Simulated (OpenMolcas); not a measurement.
# F: a chain of runs

We compute a series of 9 runs (ROHF/cc-pVTZ, CASSCF(7,4)/cc-pVTZ, CASPT2(7,4)/cc-pVTZ, CASPT2[IPEA 0](7,4)/cc-pVTZ, SC-NEVPT2(7,4)/cc-pVTZ, PC-NEVPT2(7,4)/cc-pVTZ, MC-PDFT[tPBE](7,4)/cc-pVTZ, MC-PDFT[ftPBE](7,4)/cc-pVTZ, and more) of F. 

Program for the calculation: OpenMolcas 26.06.

52 further runs of the same task are left out: 52 set aside as unsound or not needed.

## Step 1: The energy at ROHF/cc-pVTZ (run 1)

step1.inp reads:

```
* F Hartree-Fock

&GATEWAY
  BasLib=$CurrDir
  Coord
  1
  angstrom
  F        0.000000       0.000000       0.000000
  Basis=cc-pVTZ
  Group=NoSym

&SEWARD

&SCF
  UHF
  Spin=2
  PrOrbitals=1 1

&RASSCF
  FileOrb=$Project.UnaOrb
  Spin=2
  Nactel=1 0 0
  Inactive=4
  Ras2=1
  OutOrbitals=Canonical
  OrbListing=Nothing
```

The basis set cc-pVTZ is read from a file made from the Basis Set Exchange's data (not shown).

On the command line:

```sh
$ export MOLCAS_MEM=1860
$ pymolcas step1.inp > step1.log
```

The log of the run (excerpt; [...] marks lines left out):

```text
--- Start Module: gateway ---
[...]
--- Stop Module: gateway /rc=_RC_ALL_IS_WELL_ ---
[...]
      Basis functions           30
[...]
--- Start Module: scf ---
[...]
       Convergence after   9 Iterations
[...]
::    Total SCF energy                                -99.4055248597
[...]
      Total spin, S                                     0.5017057916
[...]
--- Stop Module: scf /rc=_RC_ALL_IS_WELL_ ---
--- Start Module: rasscf ---
[...]
      Number of active orbitals                  1
[...]
      Spin quantum number                      0.5
[...]
      Active orbitals                            1
[...]
      Number of CSFs                             1
[...]
      Number of root(s) required                 1
[...]
      Convergence after  6 iterations
[...]
      printout of CI-coefficients larger than  0.05 for root  1
      energy=     -99.400935
      conf/sym  1     Coeff  Weight
             1  u   1.00000 1.00000
      Natural orbitals and occupation numbers for root  1
      sym 1:   1.000000
      ************************************************************************************************************************
      *                                                    Final results                                                     *
[...]
::    RASSCF root number  1 Total energy:    -99.40093527
[...]
      Total electronic charge=    9.000000
      Total            charge=   -0.000000
[...]
      Dipole Moment (debye):
      Origin of the operator (angstrom)=    0.0000    0.0000    0.0000
                   X= -3.2431E-16               Y=  2.8782E-17               Z=  3.4847E-16           Total=  4.7690E-16
      Quadrupole Moment (debye*angstrom):
[...]
--- Stop Module: rasscf /rc=_RC_ALL_IS_WELL_ ---
[...]
```

Run time: 1.7 s. Hardware: 1 thread of Intel Xeon 6975P-C (Granite Rapids), shared host; peak memory 0.37 GiB.

## Step 2: The F atom: a single-point energy at CASSCF(7,4)/cc-pVTZ (run 2)

step2.inp reads:

```
* F CASSCF
&GATEWAY
BasLib = $CurrDir
Coord
1
angstrom
F        0.000000       0.000000       0.000000
Basis = cc-pVTZ
Group = NoSym
&SEWARD
&RASSCF
FileOrb = $CurrDir/step1.RasOrb
Spin = 2
Nactel = 7 0 0
Inactive = 1
Ras2 = 4
OrbListing = Nothing
```

The basis set cc-pVTZ is read from a file made from the Basis Set Exchange's data (not shown).

On the command line:

```sh
$ export MOLCAS_MEM=1860
$ pymolcas step2.inp > step2.log
```

The log of the run (excerpt; [...] marks lines left out):

```text
--- Start Module: gateway ---
[...]
--- Stop Module: gateway /rc=_RC_ALL_IS_WELL_ ---
--- Start Module: seward ---
[...]
      Basis functions           30
--- Stop Module: seward /rc=_RC_ALL_IS_WELL_ ---
--- Start Module: rasscf ---
[...]
      Number of active orbitals                  4
[...]
      Spin quantum number                      0.5
[...]
      Active orbitals                            4
[...]
      Number of CSFs                             4
[...]
      Number of root(s) required                 1
[...]
 ###    WARNING: Problems in orbital optimization.                           ###
 ###############################################################################
  Warning: In symmetry  1, orbital p=   2 has diagonal density matrix element D(p,p) close to two. (2 - D(p,p))=  0.000000E+00
[...]
 ###    WARNING: Problems in orbital optimization.                           ###
 ###############################################################################
  Warning: In symmetry  1, orbital p=   2 has diagonal density matrix element D(p,p) close to two. (2 - D(p,p))=  0.000000E+00
[...]
 ###    WARNING: Problems in orbital optimization.                           ###
 ###############################################################################
  Warning: In symmetry  1, orbital p=   2 has diagonal density matrix element D(p,p) close to two. (2 - D(p,p))=  0.000000E+00
[...]
      Convergence after  4 iterations
[...]
      printout of CI-coefficients larger than  0.05 for root  1
      energy=     -99.400935
      conf/sym  1111     Coeff  Weight
             1  222u   1.00000 1.00000
      Natural orbitals and occupation numbers for root  1
      sym 1:   2.000000   2.000000   2.000000   1.000000
      ************************************************************************************************************************
      *                                                    Final results                                                     *
[...]
::    RASSCF root number  1 Total energy:    -99.40093527
[...]
      Total electronic charge=    9.000000
      Total            charge=   -0.000000
[...]
      Dipole Moment (debye):
      Origin of the operator (angstrom)=    0.0000    0.0000    0.0000
                   X= -3.2430E-16               Y=  2.8782E-17               Z=  3.4847E-16           Total=  4.7690E-16
      Quadrupole Moment (debye*angstrom):
[...]
--- Stop Module: rasscf /rc=_RC_ALL_IS_WELL_ ---
[...]
```

It took 1.2 s on 1 thread of Intel Xeon 6975P-C (Granite Rapids), shared host; peak memory 0.37 GiB.

Run 3 isn't shown in full; the table further down has it.

## Step 3: The F atom: a single-point energy at CASPT2[IPEA 0](7,4)/cc-pVTZ (run 4)

step4.input reads:

```
&GATEWAY
BasLib = $CurrDir
Coord
1
angstrom
F        0.000000       0.000000       0.000000
Basis = cc-pVTZ
Group = NoSym
&SEWARD
&RASSCF
FileOrb = $CurrDir/step2.RasOrb
Spin = 2
Nactel = 7 0 0
Inactive = 1
Ras2 = 4
OrbListing = Nothing
&CASPT2
IPEA = 0
Imaginary = 0.1
Frozen = 1
```

The basis set cc-pVTZ is read from a file made from the Basis Set Exchange's data (not shown).

Run the same way, it converges to -99.61095 Eh (log not shown).

Runs 5 to 8 aren't shown in full; the table further down has their settings and results.

## Step 4: The F atom: the energy at MRCI(7,4)/cc-pVTZ (run 9)

step9.inp reads:

```
>>> EXPORT MOLCAS_PRINT=2

&gateway
 baslib=$CurrDir
 coord
 1
 angstrom
 F        0.000000       0.000000       0.000000
 basis=cc-pVTZ
 group=NoSym

&seward

&rasscf
 fileorb=$CurrDir/step2.RasOrb
 spin=2
 nactel=7 0 0
 inactive=1
 ras2=4
 orblisting=Nothing

&motra
 lumorb
 frozen=1

&guga
 electrons=7
 spin=2
 inactive=0
 active=4
 ciall=1

&mrci
 sdci
```

The basis set cc-pVTZ is read from a file made from the Basis Set Exchange's data (not shown).

On the command line:

```sh
$ export MOLCAS_MEM=1860
$ pymolcas step9.inp > step9.log
```

The log of the run (excerpt; [...] marks lines left out):

```text
--- Start Module: gateway ---
[...]
--- Stop Module: gateway /rc=_RC_ALL_IS_WELL_ ---
[...]
      Basis functions           30
[...]
      Number of active orbitals                  4
[...]
      Spin quantum number                      0.5
[...]
      Active orbitals                            4
[...]
      Number of CSFs                             4
[...]
      Number of root(s) required                 1
[...]
 ###    WARNING: Problems in orbital optimization.                           ###
 ###############################################################################
  Warning: In symmetry  1, orbital p=   2 has diagonal density matrix element D(p,p) close to two. (2 - D(p,p))=  0.000000E+00
[...]
      Convergence after  4 iterations
[...]
      printout of CI-coefficients larger than  0.05 for root  1
      energy=     -99.400935
      conf/sym  1111     Coeff  Weight
             1  222u   1.00000 1.00000
      Natural orbitals and occupation numbers for root  1
      sym 1:   2.000000   2.000000   2.000000   1.000000
      ************************************************************************************************************************
      *                                                    Final results                                                     *
[...]
::    RASSCF root number  1 Total energy:    -99.40093527
[...]
      Dipole Moment (debye):
      Origin of the operator (angstrom)=    0.0000    0.0000    0.0000
                   X= -3.2430E-16               Y=  2.8782E-17               Z=  3.4847E-16           Total=  4.7690E-16
      Quadrupole Moment (debye*angstrom):
[...]
      *** WARNING: Default frozen orbitals is overwritten by user input.
      *** Default values:   1
[...]
--- Start Module: guga ---
[...]
--- Stop Module: guga /rc=_RC_ALL_IS_WELL_ ---
--- Start Module: mrci ---
[...]
       (But an ACPF correction will be computed)
       USE THE DEFAULT ACPF G-VALUE GFAC=  0.28571428571428570
[...]
                      CI ENERGY:   -99.61238739
[...]
                ACPF CORRECTION:    -0.00526091
[...]
      Total electronic charge=    9.000000
      Total            charge=    0.000000
[...]
     ACPF CORRECTION:     -0.00526091
[...]
  CI State   1     Total energy:    -99.61238739     QDav:     -0.00743931     QACPF:     -0.00526091
[...]
--- Stop Module: mrci /rc=_RC_ALL_IS_WELL_ ---
[...]
```

Wall time 1.6 s (1 thread of Intel Xeon 6975P-C (Granite Rapids), shared host); peak memory 0.37 GiB.

## Step 5: Overview of the runs

```
run                        level   active rule  inactive  energy (Eh)  dipole moment (D) of the reference  wall time
  1                 ROHF/cc-pVTZ             –         –   -99.400935                                0.00      1.7 s
  2          CASSCF(7,4)/cc-pVTZ  full valence         1   -99.400935                                0.00      1.2 s
  3          CASPT2(7,4)/cc-pVTZ  full valence         1   -99.608579                                0.00      1.5 s
  4  CASPT2[IPEA 0](7,4)/cc-pVTZ  full valence         1   -99.610948                                0.00      1.4 s
  5       SC-NEVPT2(7,4)/cc-pVTZ  full valence         1   -99.585731                                0.00      1.3 s
  6       PC-NEVPT2(7,4)/cc-pVTZ  full valence         1   -99.586100                                0.00      1.4 s
  7   MC-PDFT[tPBE](7,4)/cc-pVTZ  full valence         1   -99.646756                                0.00      1.6 s
  8  MC-PDFT[ftPBE](7,4)/cc-pVTZ  full valence         1   -99.677642                                0.00      1.6 s
  9            MRCI(7,4)/cc-pVTZ  full valence         1   -99.612387                                0.00      1.6 s
```

## Step 6: What came out

```
                                     quantity         value
                  F atom, run 9: total energy  -99.61239 Eh
F atom, run 9: dipole moment (CASSCF density)        0.00 D
```

**Reading.** Below the ROHF energy at the same shape and in the same basis (cc-pVTZ): CASSCF(7,4) +0.0 mEh; CASPT2(7,4) -207.6 mEh; CASPT2[IPEA 0](7,4) -210.0 mEh; SC-NEVPT2(7,4) -184.8 mEh; PC-NEVPT2(7,4) -185.2 mEh; MRCI(7,4) -211.5 mEh. Active-space methods hold only the correlation inside their space unless a perturbation or CI step follows. All runs together took 13 s, the longest 1.7 s.
